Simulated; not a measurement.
# Be2H3: from a guess to a relaxed structure

Where does this trial cell of Be2H3 go when cell and atoms are let free?

Computed with an electronic-structure code (DFT PBE, scalar-relativistic, plane waves, PAW, unless a step's input says otherwise).

## (1) The structure to begin with

Symmetry: R32, No. 155, trigonal system. Conventional cell: a = 4.559 Å, b = 4.559 Å, c = 5.523 Å, α = 90.00°, β = 90.00°, γ = 120.00°. Around Be (site symmetry 3) lie 6 H at 1.79 to 1.83 Å. Around H (site symmetry 2) lie 4 Be at 1.79 to 1.83 Å.

Structure file:

```
CELL_PARAMETERS angstrom
2.27965 1.31616 1.84090
-2.27965 1.31616 1.84090
0.00000 -2.63232 1.84090
ATOMIC_POSITIONS crystal
Be 0.26000 0.26000 0.26000
Be 0.74000 0.74000 0.74000
H 0.00000 0.25000 0.75000
H 0.75000 0.00000 0.25000
H 0.25000 0.75000 0.00000
```

The cell is invented: species swapped into a database cell of Ni3Se2 (R32, No. 155), with H on the Ni sites and Be on the Se sites. Its size is a rough estimate.

## (2) The guess as it stands, on a coarse mesh

Contents of input.yaml:

```yaml
crystal:
  lattice:
    - [2.27965345, 1.31615853, 1.84090059]
    - [-2.27965345, 1.31615853, 1.84090059]
    - [0.0, -2.63231706, 1.84090059]
  atoms:
    - { symbol: Be, position: [0.25999999, 0.25999999, 0.25999999] }
    - { symbol: Be, position: [0.74000001, 0.74000001, 0.74000001] }
    - { symbol: H, position: [0.0, 0.25, 0.75] }
    - { symbol: H, position: [0.75, 0.0, 0.25] }
    - { symbol: H, position: [0.25, 0.75, 0.0] }
basis:
  ecutwfc: 420
kpoints:
  mp_grid: { grid: [6, 6, 6] }
hamiltonian:
  xc: pbe
scf:
  occupations: { method: gaussian, width: 0.1 }
  lower_state_search: "off"
output:
  forces: true
  stress: true
  eigenvalues: true
```

Command:

```console
$ dft run input.yaml --threads 1 --pin off --max-ram 2048MiB --backend cpu --events-out ev --progress --plain --runs-dir out
```

Log, cut to the lines that bear on the results:

```text
Warning: RAYON_NUM_THREADS=1 ignored (pool sized by the plan → 1); use --threads N
[...]
Pseudopotentials: kind: paw
Pseudopotential: Be, paw, valence charge 2, recommended cutoff 420 eV (normal), Be.paw
Pseudopotential: H, paw, valence charge 1, recommended cutoff 420 eV (normal), H.paw
Functional definition: PBE
[...]
Crystal: 5 atoms, lattice volume = 33.140 Å³
Basis set: ecut = 420 eV, 631 PW (Γ), exchange–correlation on 48×48×48 points (8 copies of the dense FFT grid, shifted against one another)
Bands: 9, of which v1, the nominal top of the filled ones, is band 4 counted from 1 (3 counted from 0)
Symmetry: 6 space group operations
Space group: R32 (ITA 155), of the structure as read, at distance tolerance 3.2e-5 Å
[...]
Free energy (F): -229.658012 eV
[...]
E sigma→0 (E₀):  -229.655267 eV
Entropy (-TS):   -0.005490 eV (-1.098 meV/atom)
Fermi energy:    4.903250 eV
[...]
--- Forces (eV/Å), atoms counted from 1 ---
  atom   1  Be    -0.00000000     0.00000000    -0.63051606
  atom   2  Be    -0.00000000    -0.00000000     0.63051606
  atom   3  H     -0.32226084     0.55817215    -0.00000000
  atom   4  H     -0.32226084    -0.55817215    -0.00000000
  atom   5  H      0.64452168     0.00000000     0.00000000
[...]
--- Stress (GPa, compression-positive) ---
      -16.448647       0.000000      -0.000000
        0.000000     -16.448647      -0.000000
       -0.000000       0.000000       0.641798
  P = ⅓ Tr σ = -10.7518 GPa (-107.518 kbar)
--- Band table (eV; the first three rows and the last of 32) ---
  k-point 0: bands = ["-7.3565", "2.5909", "2.5909", "5.1444", "7.3809", "7.3809", "10.2233", "14.2262", "14.2262"]
[...]
```

It took 0.44 s on 1 thread of AMD EPYC 9R45 (Zen 5), shared host; peak memory 0.31 GiB.

From the probe: pressure -10.8 GPa, largest force 0.64 eV/Å, gap on this mesh none (metal). A guess like this is first relaxed loosely on the coarse mesh.

## (3) A loose first relaxation

Edit input.yaml of step 2 so:

```diff
@@ -24 +24,6 @@
   eigenvalues: true
+relax:
+  adjacent_minimum: "off"
+  f_tol: 0.04
+  max_steps: 70
+  cell: { stress_tol: 0.4 }
```

Command:

```console
$ dft run input.yaml --threads 1 --pin off --max-ram 2048MiB --backend cpu --events-out ev --progress --plain --runs-dir out
```

Log:

```text
Warning: RAYON_NUM_THREADS=1 ignored (pool sized by the plan → 1); use --threads N
Engine: dft, x86_64-unknown-linux-gnu
[... 4 set-up lines as earlier in the session ...]
  parameter kappa = 0.804
  parameter beta = 0.06672455060314922
  exchange = pbe_x(kappa = kappa, mu = beta*pi^2/3)
  correlation = pbe_c(beta = beta)
Crystal: 5 atoms, lattice volume = 33.140 Å³
Basis set: ecut = 420 eV, 631 PW (Γ), exchange–correlation on 48×48×48 points (8 copies of the dense FFT grid, shifted against one another)
Bands: 9, of which v1, the nominal top of the filled ones, is band 4 counted from 1 (3 counted from 0)
[... 2 set-up lines as earlier in the session ...]
k-points: 32 of 216 (time reversal used)
Non-local potential: Be, projectors of the file, l = 0: 2, l = 1: 2, l = 2: 1
Non-local potential: H, projectors of the file, l = 0: 2, l = 1: 1
PAW form: soft (Blöchl's): semilocal exchange-correlation on the pseudo side does not see the compensation charge
PAW one-centre angular grid: Be, 110 points (default); XC on 64 Gauss nodes
PAW one-centre angular grid: H, 110 points (default); XC on 64 Gauss nodes
Initial density: superposition of atomic densities (neutral atoms: chi_scale 0, normalization atom), corrected by the library's trained network
Initial wavefunctions: pseudopotential atomic-orbital guess
Functional: x = pbe(κ = 0.804, μ = 0.2195149727645171), c = pbe(β = 0.06672455060314922)
SCF iter   1: F=—  HF=-229.662418 eV  |F-HF|=—  |Δ(HF+E_count)|=         —  Δρ=6.14e-3  dr2=1.59e-2  ethr=1.77e-3  ⟨swp⟩=5.1  Hψ=2098  notcnv=0
preconditioner: auto → none  [metal: Δε(μ)=0.073 eV  Ē_g=10.567 eV  σ=0.100 eV  W_gap=0.38  n_scr=6 (ndim 8)  ℏωp=17.1 eV  f_vac=0.000  D(μ)=1.12/eV (n_scr^D=6)  sad-step TF]
SCF iter   2: F=—  HF=-229.659790 eV  |F-HF|=—  |Δ(HF+E_count)|=   2.63e-3  Δρ=3.63e-3  dr2=6.16e-3  ethr=2.26e-4  ⟨swp⟩=1.0  Hψ=544  notcnv=0
SCF iter   3: F=—  HF=-229.658021 eV  |F-HF|=—  |Δ(HF+E_count)|=   1.77e-3  Δρ=3.32e-4  dr2=4.34e-5  ethr=8.80e-5  ⟨swp⟩=2.0  Hψ=366  notcnv=0
SCF iter   4: F=—  HF=-229.658012 eV  |F-HF|=—  |Δ(HF+E_count)|=   9.63e-6  Δρ=8.84e-5  dr2=1.72e-6  ethr=6.21e-7  ⟨swp⟩=2.0  Hψ=375  notcnv=0
iter 5 did not close the SCF: its close was put off for the readings that it lacked (scf_convergence_deferred on its scf_iter line)
SCF iter   5: F=-229.658012 eV  HF=-229.658012 eV  |F-HF|=7.91e-9  |Δ(HF+E_count)|=   2.94e-7  Δρ=9.63e-6  dr2=1.02e-8  ethr=2.46e-8  ⟨swp⟩=2.0  Hψ=363  notcnv=0
SCF iter   6: F=-229.658012 eV  HF=-229.658012 eV  |F-HF|=9.85e-11  |Δ(HF+E_count)|=   9.34e-9  Δρ=9.32e-7  dr2=9.08e-11  ethr=1.45e-10  ⟨swp⟩=3.5  Hψ=1121  notcnv=0
SCF 1 converged in 6 iterations: F = -229.658012 eV  dr2 = 9.08e-11
relax step   1: F+E_penalty+E_count = -229.65801209 eV  Δ(F+E_penalty+E_count) = +0.000e0 eV  max|allowed force component| = 6.445e-1 eV/Å  Δτ_max = 0.0000 Å  P = -10.752 GPa  Ω = 33.140 Å³  (6 SCF iters, dr2 threshold 1.00e-7 eV, accepted)
Crystal: 5 atoms, lattice volume = 30.767 Å³
Basis set: ecut = 420 eV, 619 PW (Γ), exchange–correlation on 48×48×48 points (8 copies of the dense FFT grid, shifted against one another)
Initial density: handed on by an earlier stage of this run
Initial wavefunctions: those handed on with the density
iter 1 solved again at ethr=1.14e-3 eV; its pass at ethr=3.10e-3 eV (dr2=7.96e-2 eV) is discarded
SCF iter   1: F=—  HF=-230.329341 eV  |F-HF|=—  |Δ(HF+E_count)|=         —  Δρ=1.89e-2  dr2=7.91e-2  ethr=1.14e-3  ⟨swp⟩=1.0  Hψ=2607  notcnv=0
preconditioner: auto → none  [metal: Δε(μ)=0.051 eV  Ē_g=11.419 eV  σ=0.100 eV  W_gap=0.28  n_scr=6 (ndim 8)  ℏωp=17.7 eV  f_vac=0.000  D(μ)=1.30/eV (n_scr^D=6)]
SCF iter   2: F=—  HF=-230.313631 eV  |F-HF|=—  |Δ(HF+E_count)|=   1.57e-2  Δρ=7.63e-3  dr2=1.26e-2  ethr=1.13e-3  ⟨swp⟩=1.0  Hψ=288  notcnv=0
SCF iter   3: F=—  HF=-230.311579 eV  |F-HF|=—  |Δ(HF+E_count)|=   2.05e-3  Δρ=6.17e-4  dr2=6.90e-5  ethr=1.80e-4  ⟨swp⟩=1.0  Hψ=288  notcnv=0
SCF iter   4: F=—  HF=-230.311642 eV  |F-HF|=—  |Δ(HF+E_count)|=   6.31e-5  Δρ=6.00e-5  dr2=7.36e-7  ethr=9.85e-7  ⟨swp⟩=2.0  Hψ=381  notcnv=0
SCF iter   5: F=-230.311642 eV  HF=-230.311642 eV  |F-HF|=7.91e-9  |Δ(HF+E_count)|=   3.08e-7  Δρ=1.09e-5  dr2=3.38e-8  ethr=7.14e-9  ⟨swp⟩=4.9  Hψ=1347  notcnv=0
SCF 2 converged in 5 iterations: F = -230.311642 eV  dr2 = 3.38e-8
relax step   2: F+E_penalty+E_count = -230.31164232 eV  Δ(F+E_penalty+E_count) = -6.536e-1 eV  max|allowed force component| = 5.415e-1 eV/Å  Δτ_max = 0.1442 Å  P = -5.514 GPa  Ω = 30.767 Å³  energy of the carried Pulay correction = +2.659e-3 eV  (5 SCF iters, dr2 threshold 5.00e-7 eV, accepted)
Crystal: 5 atoms, lattice volume = 29.004 Å³
Basis set: ecut = 420 eV, 553 PW (Γ), exchange–correlation on 48×48×48 points (8 copies of the dense FFT grid, shifted against one another)
iter 1 solved again at ethr=1.65e-3 eV; its pass at ethr=3.10e-3 eV (dr2=1.15e-1 eV) is discarded
SCF iter   1: F=—  HF=-230.648717 eV  |F-HF|=—  |Δ(HF+E_count)|=         —  Δρ=2.37e-2  dr2=1.15e-1  ethr=1.65e-3  ⟨swp⟩=1.0  Hψ=2610  notcnv=0
preconditioner: auto → none  [metal: Δε(μ)=0.037 eV  Ē_g=12.081 eV  σ=0.100 eV  W_gap=0.20  n_scr=6 (ndim 8)  ℏωp=18.2 eV  f_vac=0.000  D(μ)=0.81/eV (n_scr^D=6)]
SCF iter   2: F=—  HF=-230.623500 eV  |F-HF|=—  |Δ(HF+E_count)|=   2.52e-2  Δρ=1.00e-2  dr2=1.72e-2  ethr=1.64e-3  ⟨swp⟩=1.0  Hψ=289  notcnv=0
SCF iter   3: F=—  HF=-230.621328 eV  |F-HF|=—  |Δ(HF+E_count)|=   2.17e-3  Δρ=1.20e-3  dr2=1.93e-4  ethr=2.45e-4  ⟨swp⟩=1.0  Hψ=288  notcnv=0
SCF iter   4: F=—  HF=-230.621358 eV  |F-HF|=—  |Δ(HF+E_count)|=   2.96e-5  Δρ=1.03e-4  dr2=1.26e-6  ethr=2.76e-6  ⟨swp⟩=1.2  Hψ=307  notcnv=0
SCF iter   5: F=-230.621359 eV  HF=-230.621359 eV  |F-HF|=9.67e-10  |Δ(HF+E_count)|=   9.32e-7  Δρ=9.80e-6  dr2=1.47e-8  ethr=7.14e-9  ⟨swp⟩=5.3  Hψ=1401  notcnv=0
SCF 3 converged in 5 iterations: F = -230.621359 eV  dr2 = 1.47e-8
relax step   3: F+E_penalty+E_count = -230.62135893 eV  Δ(F+E_penalty+E_count) = -3.097e-1 eV  max|allowed force component| = 5.872e-2 eV/Å  Δτ_max = 0.1926 Å  P = +2.547 GPa  Ω = 29.004 Å³  energy of the carried Pulay correction = +4.767e-3 eV  (5 SCF iters, dr2 threshold 5.00e-7 eV, accepted)
[... from here on, the SCF cycles and remarks between the steps are left out ...]
relax step   4: F+E_penalty+E_count = -230.63109209 eV  Δ(F+E_penalty+E_count) = -9.733e-3 eV  max|allowed force component| = 7.128e-2 eV/Å  Δτ_max = 0.0264 Å  P = -0.084 GPa  Ω = 30.117 Å³  energy of the carried Pulay correction = +3.422e-3 eV  (5 SCF iters, dr2 threshold 5.00e-7 eV, accepted)
relax step   5: F+E_penalty+E_count = -230.63193264 eV  Δ(F+E_penalty+E_count) = -8.406e-4 eV  max|allowed force component| = 9.288e-2 eV/Å  Δτ_max = 0.0116 Å  P = -0.507 GPa  Ω = 30.285 Å³  energy of the carried Pulay correction = +3.224e-3 eV  (4 SCF iters, dr2 threshold 5.00e-7 eV, accepted)
relax step   6: F+E_penalty+E_count = -230.63728390 eV  Δ(F+E_penalty+E_count) = -5.351e-3 eV  max|allowed force component| = 8.991e-2 eV/Å  Δτ_max = 0.0216 Å  P = -0.176 GPa  Ω = 30.290 Å³  energy of the carried Pulay correction = +3.218e-3 eV  (4 SCF iters, dr2 threshold 5.00e-7 eV, accepted)
relax step   7: F+E_penalty+E_count = -230.67526004 eV  Δ(F+E_penalty+E_count) = -3.798e-2 eV  max|allowed force component| = 2.345e-1 eV/Å  Δτ_max = 0.1970 Å  P = +3.999 GPa  Ω = 30.692 Å³  energy of the carried Pulay correction = +2.747e-3 eV  (5 SCF iters, dr2 threshold 5.00e-7 eV, accepted)
relax step   8: F+E_penalty+E_count = -230.76949551 eV  Δ(F+E_penalty+E_count) = -9.424e-2 eV  max|allowed force component| = 2.718e-1 eV/Å  Δτ_max = 0.1986 Å  P = +4.634 GPa  Ω = 32.013 Å³  energy of the carried Pulay correction = +1.239e-3 eV  (5 SCF iters, dr2 threshold 5.00e-7 eV, accepted)
relax step   9: F+E_penalty+E_count = -230.89483047 eV  Δ(F+E_penalty+E_count) = -1.253e-1 eV  max|allowed force component| = 1.390e-1 eV/Å  Δτ_max = 0.1222 Å  P = +2.747 GPa  Ω = 33.503 Å³  energy of the carried Pulay correction = -3.898e-4 eV  (5 SCF iters, dr2 threshold 5.00e-7 eV, accepted)
relax step  10: F+E_penalty+E_count = -231.03947272 eV  Δ(F+E_penalty+E_count) = -1.446e-1 eV  max|allowed force component| = 1.615e-1 eV/Å  Δτ_max = 0.0345 Å  P = +0.747 GPa  Ω = 34.284 Å³  energy of the carried Pulay correction = -1.214e-3 eV  (5 SCF iters, dr2 threshold 5.00e-7 eV, accepted)
relax step  11: F+E_penalty+E_count = -231.21890241 eV  Δ(F+E_penalty+E_count) = -1.794e-1 eV  max|allowed force component| = 2.820e-1 eV/Å  Δτ_max = 0.0627 Å  P = +1.118 GPa  Ω = 34.754 Å³  energy of the carried Pulay correction = -1.702e-3 eV  (5 SCF iters, dr2 threshold 5.00e-7 eV, accepted)
relax step  12: F+E_penalty+E_count = -231.41102700 eV  Δ(F+E_penalty+E_count) = -1.921e-1 eV  max|allowed force component| = 3.057e-1 eV/Å  Δτ_max = 0.0852 Å  P = +1.680 GPa  Ω = 35.269 Å³  energy of the carried Pulay correction = -2.228e-3 eV  (5 SCF iters, dr2 threshold 5.00e-7 eV, accepted)
relax step  13: F+E_penalty+E_count = -231.58193929 eV  Δ(F+E_penalty+E_count) = -1.709e-1 eV  max|allowed force component| = 3.318e-1 eV/Å  Δτ_max = 0.1128 Å  P = +3.128 GPa  Ω = 35.866 Å³  energy of the carried Pulay correction = -2.828e-3 eV  (5 SCF iters, dr2 threshold 5.00e-7 eV, accepted)
relax step  14: F+E_penalty+E_count = -231.68696580 eV  Δ(F+E_penalty+E_count) = -1.050e-1 eV  max|allowed force component| = 1.202e-1 eV/Å  Δτ_max = 0.0218 Å  P = +2.576 GPa  Ω = 36.607 Å³  energy of the carried Pulay correction = -3.559e-3 eV  (5 SCF iters, dr2 threshold 5.00e-7 eV, accepted)
relax step  15: F+E_penalty+E_count = -231.74226579 eV  Δ(F+E_penalty+E_count) = -5.530e-2 eV  max|allowed force component| = 6.277e-2 eV/Å  Δτ_max = 0.0202 Å  P = +1.716 GPa  Ω = 37.589 Å³  energy of the carried Pulay correction = -4.504e-3 eV  (4 SCF iters, dr2 threshold 5.00e-7 eV, accepted)
relax step  16: F+E_penalty+E_count = -231.76633010 eV  Δ(F+E_penalty+E_count) = -2.406e-2 eV  max|allowed force component| = 7.100e-2 eV/Å  Δτ_max = 0.0166 Å  P = +0.264 GPa  Ω = 39.214 Å³  energy of the carried Pulay correction = -6.012e-3 eV  (5 SCF iters, dr2 threshold 5.00e-7 eV, accepted)
relax step  17: F+E_penalty+E_count = -231.76829713 eV  Δ(F+E_penalty+E_count) = -1.967e-3 eV  max|allowed force component| = 6.439e-2 eV/Å  Δτ_max = 0.0214 Å  P = +0.261 GPa  Ω = 39.842 Å³  energy of the carried Pulay correction = -6.577e-3 eV  (4 SCF iters, dr2 threshold 5.00e-7 eV, accepted)
relax step  18: F+E_penalty+E_count = -231.76919392 eV  Δ(F+E_penalty+E_count) = -8.968e-4 eV  max|allowed force component| = 4.759e-3 eV/Å  Δτ_max = 0.0083 Å  P = -0.008 GPa  Ω = 39.864 Å³  energy of the carried Pulay correction = -6.596e-3 eV  (4 SCF iters, dr2 threshold 2.59e-7 eV, accepted)
relax step  19: F+E_penalty+E_count = -231.92752951 eV  Δ(F+E_penalty+E_count) = -1.583e-1 eV  max|allowed force component| = 1.933e-2 eV/Å  Δτ_max = 0.0000 Å  P = +1.441 GPa  Ω = 39.864 Å³  stress off target by 4.45e0 GPa  SCF on the basis re-selected at this cell (its energy is not comparable with the rows above)  (5 SCF iters)
relax step  20: F+E_penalty+E_count = -231.95142386 eV  Δ(F+E_penalty+E_count) = -2.389e-2 eV  max|allowed force component| = 2.283e-2 eV/Å  Δτ_max = 0.0095 Å  P = +0.548 GPa  Ω = 41.308 Å³  energy of the carried Pulay correction = -1.753e-3 eV  (5 SCF iters, dr2 threshold 5.00e-7 eV, accepted)
relax step  21: F+E_penalty+E_count = -231.95660294 eV  Δ(F+E_penalty+E_count) = -5.179e-3 eV  max|allowed force component| = 9.085e-2 eV/Å  Δτ_max = 0.0181 Å  P = +0.404 GPa  Ω = 42.641 Å³  energy of the carried Pulay correction = -3.607e-3 eV  (5 SCF iters, dr2 threshold 5.00e-7 eV, accepted)
relax step  22: F+E_penalty+E_count = -231.95852045 eV  Δ(F+E_penalty+E_count) = -1.918e-3 eV  max|allowed force component| = 9.663e-3 eV/Å  Δτ_max = 0.0092 Å  P = +0.099 GPa  Ω = 42.729 Å³  energy of the carried Pulay correction = -3.747e-3 eV  (4 SCF iters, dr2 threshold 5.00e-7 eV, accepted)
Basis set: ecut = 420 eV, 857 PW (Γ), exchange–correlation on 54×54×54 points (8 copies of the dense FFT grid, shifted against one another)
iter 1 solved again at ethr=1.77e-7 eV; its pass at ethr=3.10e-3 eV (dr2=1.24e-5 eV) is discarded
SCF iter   1: F=—  HF=-231.961970 eV  |F-HF|=—  |Δ(HF+E_count)|=         —  Δρ=4.49e-4  dr2=5.58e-6  ethr=1.77e-7  ⟨swp⟩=2.7  Hψ=2954  notcnv=0
preconditioner: auto → none  [insulator: Δε(μ)=0.166 eV  Ē_g=11.339 eV  σ=0.100 eV  W_gap=0.61  n_scr=6 (ndim 8)  ℏωp=15.0 eV  f_vac=0.000  D(μ)=0.92/eV (n_scr^D=6)  ε∞_Penn≈2.8]
SCF iter   2: F=—  HF=-231.962722 eV  |F-HF|=—  |Δ(HF+E_count)|=   7.52e-4  Δρ=2.26e-4  dr2=1.32e-6  ethr=7.97e-8  ⟨swp⟩=2.7  Hψ=401  notcnv=0
SCF iter   3: F=—  HF=-231.962959 eV  |F-HF|=—  |Δ(HF+E_count)|=   2.37e-4  Δρ=1.12e-5  dr2=4.32e-9  ethr=1.88e-8  ⟨swp⟩=2.0  Hψ=402  notcnv=0
SCF iter   4: F=-231.962960 eV  HF=-231.962960 eV  |F-HF|=3.04e-9  |Δ(HF+E_count)|=   3.74e-7  Δρ=7.48e-7  dr2=2.54e-11  ethr=4.57e-11  ⟨swp⟩=4.1  Hψ=780  notcnv=0
SCF 23 converged in 4 iterations: F = -231.962960 eV  dr2 = 2.54e-11
relax step  23: F+E_penalty+E_count = -231.96295968 eV  Δ(F+E_penalty+E_count) = -4.439e-3 eV  max|allowed force component| = 9.085e-3 eV/Å  Δτ_max = 0.0000 Å  P = +0.103 GPa  Ω = 42.729 Å³  stress off target by 1.47e-1 GPa  SCF on the basis re-selected at this cell (its energy is not comparable with the rows above)  (4 SCF iters)
basis re-selected at this cell: Δ(F+E_penalty+E_count) = -4.439e-3 eV, ΔP = +0.004 GPa vs the last step (what re-selecting the basis moved, of the pressure what is left beyond the Pulay correction that the steps carried, after the strain that the cell walked since its last selection, with what the two solves' SCF thresholds leave and, on support functions, any second-order correction that the steps lacked; it is no measure of the basis error at this ecutwfc). The dense FFT grid was sized anew with the basis: this SCF ran on 27×27×27 points, the steps before it on 25×25×25, so part of this shift can come from that change (see relax.cell in the input reference). This SCF's stress stands 1.47e-1 GPa from its target on what of the cell is left free (relax.cell.stress_tol is 4.00e-1 GPa) and its largest allowed force component is 9.08e-3 eV/Å (relax.f_tol is 4.00e-2 eV/Å): within both
SCF converged after 4 iterations
Free energy (F): -231.962960 eV
Harris-Foulkes:  -231.962960 eV  (|F-HF|=3.04e-9)
Internal energy: -231.958360 eV  (E = F + TS)
E sigma→0 (E₀):  -231.960660 eV
Entropy (-TS):   -0.004600 eV (-0.920 meV/atom)
Fermi energy:    2.097538 eV
--- Per-component energies (eV) ---
  E_band       = -23.599018
  E_kinetic    = 80.242683
  E_local      = -74.752837  (includes V_loc(G=0)·N_el)
  E_nonlocal   = 14.159038
  E_hartree    = 17.817243
  E_xc         = -64.656222
  E_vxc        = -73.922969  (∫ρ·V_xc dr)
  E_paw        = -120.811137  (= ΣΔE_a)
  E_vpaw       = -4.955452  (= ΣTr[D̂ρ^β])
  E_aug_tail   = -0.003956  (compensation charges beyond the density's cutoff)
  E_ewald      = -83.953173
  E_smearing   = -0.004600  (= −TS)
  E_closure    = 0.000000  (closes the sum)
  Σ components = -231.962960   (vs F -231.962960, Δ=0.00e0)
--- Forces (eV/Å), atoms counted from 1 ---
  atom   1  Be     0.00000000     0.00000000     0.00424358
  atom   2  Be    -0.00000000     0.00000000    -0.00424358
  atom   3  H      0.00454244    -0.00786774     0.00000000
  atom   4  H      0.00454244     0.00786774     0.00000000
  atom   5  H     -0.00908489    -0.00000000    -0.00000000
  max |Σ_I F_I| component: 3.64e-17 eV/Å
--- Stress (GPa, compression-positive) ---
        0.080425      -0.000000       0.000000
       -0.000000       0.080425       0.000000
        0.000000       0.000000       0.147193
  P = ⅓ Tr σ = 0.1027 GPa (1.027 kbar)
--- Band table (eV; the first three rows and the last of 32) ---
  k-point 0: bands = ["-7.8587", "-1.4663", "-1.4663", "5.0003", "5.3998", "5.3998", "6.9231", "10.0086", "11.2849"]
  k-point 1: bands = ["-7.5702", "-2.1496", "-1.6947", "4.2767", "5.6484", "6.0773", "7.4707", "10.1247", "11.1309"]
  k-point 2: bands = ["-6.7219", "-3.7081", "-2.0873", "3.7060", "6.1225", "6.7518", "7.8608", "9.9040", "10.9442"]
  k-point 31: bands = ["-6.3661", "-1.8567", "-1.8567", "-0.9003", "4.9732", "4.9732", "7.4436", "9.3061", "14.7889"]
--- Relaxed structure (21 steps of the walk, 21 accepted, 2 SCFs on fresh bases) ---
  F+E_penalty+E_count = -231.96295968 eV   max|allowed force component| = 9.085e-3 eV/Å   (the final SCF, on the basis selected at the relaxed cell)
  cell:  # Å, volume = 42.7289 Å³
    - [2.0103916332433713, 1.160700150629632, 3.0518975469882377]
    - [-2.0103916332433713, 1.160700150629632, 3.0518975469882377]
    - [1.2737173352232315e-16, -2.321400301259264, 3.0518975469882377]
  atoms:
    - { symbol: Be, position: [0.36562918885121276, 0.36562918885121265, 0.3656291888512127] }
    - { symbol: Be, position: [0.6343708111487872, 0.6343708111487872, 0.6343708111487872] }
    - { symbol: H, position: [0.0, 0.31570609013452133, 0.6842939098654788] }
    - { symbol: H, position: [0.6842939098654788, -5.551115123125783e-17, 0.31570609013452133] }
    - { symbol: H, position: [0.31570609013452133, 0.6842939098654788, 0.0] }
```

It took 12 s on 1 thread of AMD EPYC 9R45 (Zen 5), shared host; peak memory 0.35 GiB.

Step by step:

| step | energy from step 1 (eV/cell) | largest force component (eV/Å) | pressure (GPa) | volume (Å³) |
| --- | --- | --- | --- | --- |
| 1 | 0.0000 | 0.6445 | -10.75 | 33.14 |
| 2 | -0.6536 | 0.5415 | -5.51 | 30.77 |
| 3 | -0.9633 | 0.0587 | 2.55 | 29.00 |
| 4 | -0.9731 | 0.0713 | -0.08 | 30.12 |
| 5 | -0.9739 | 0.0929 | -0.51 | 30.29 |
| 6 | -0.9793 | 0.0899 | -0.18 | 30.29 |
| 7 | -1.0172 | 0.2345 | 4.00 | 30.69 |
| 8 | -1.1115 | 0.2718 | 4.63 | 32.01 |
| 9 | -1.2368 | 0.1390 | 2.75 | 33.50 |
| 10 | -1.3815 | 0.1615 | 0.75 | 34.28 |
| 11 | -1.5609 | 0.2820 | 1.12 | 34.75 |
| 12 | -1.7530 | 0.3057 | 1.68 | 35.27 |
| 13 | -1.9239 | 0.3318 | 3.13 | 35.87 |
| 14 | -2.0290 | 0.1202 | 2.58 | 36.61 |
| 15 | -2.0843 | 0.0628 | 1.72 | 37.59 |
| 16 | -2.1083 | 0.0710 | 0.26 | 39.21 |
| 17 | -2.1103 | 0.0644 | 0.26 | 39.84 |
| 18 | -2.1112 | 0.0048 | -0.01 | 39.86 |
| 19 | -2.2695 | 0.0193 | 1.44 | 39.86 |
| 20 | -2.2934 | 0.0228 | 0.55 | 41.31 |
| 21 | -2.2986 | 0.0908 | 0.40 | 42.64 |
| 22 | -2.3005 | 0.0097 | 0.10 | 42.73 |
| 23 | -2.3049 | 0.0091 | 0.10 | 42.73 |

Step 1 is the start. Steps 19, 23 each repeat the geometry before them on a plane-wave basis chosen anew, so the energy can jump there without any move.

Lengths and angles in the start's conventional setting:

|  | before | after | change |
| --- | --- | --- | --- |
| a (Å) | 4.559 | 4.021 | -11.8 % |
| b (Å) | 4.559 | 4.021 | -11.8 % |
| c (Å) | 5.523 | 9.156 | +65.8 % |
| volume (Å³/atom) | 6.63 | 8.55 | +28.9 % |
| shortest distance (Å) | 1.788 | 1.408 | -21.2 % |
| space group (0.01 Å) | R32 | R32 | same |

The run keeps the 6 symmetry operations of the start, so it could not have lowered the symmetry.

(Part 1 of 2 ends here.)
